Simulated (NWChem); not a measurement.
Molecule: C2HF3; SMILES C(=C(F)F)F

Results from NWChem. Coordinates come from a PBE0/def2-SVP optimisation. Total energies compare along this basis series because the functional is fixed.

```json
[
 {"level": "B3LYP/pcseg-1", "basis functions": "75", "energy (Ha)": "-376.2136", "highest occupied level (eV)": "-7.30", "orbital gap (eV)": "7.58", "dipole (D)": "1.24"},
 {"level": "B3LYP/aug-pcseg-1", "basis functions": "124", "energy (Ha)": "-376.2344", "highest occupied level (eV)": "-7.41", "orbital gap (eV)": "7.05", "dipole (D)": "1.22"},
 {"level": "B3LYP/pcseg-2", "basis functions": "164", "energy (Ha)": "-376.4520", "highest occupied level (eV)": "-7.37", "orbital gap (eV)": "7.52", "dipole (D)": "1.24"},
 {"level": "B3LYP/STO-3G", "basis functions": "26", "energy (Ha)": "-370.9593", "highest occupied level (eV)": "-3.19", "orbital gap (eV)": "7.20", "dipole (D)": "0.47"},
 {"level": "B3LYP/def2-SVP", "basis functions": "75", "energy (Ha)": "-375.9968", "highest occupied level (eV)": "-7.08", "orbital gap (eV)": "7.58", "dipole (D)": "1.15"}
]
```
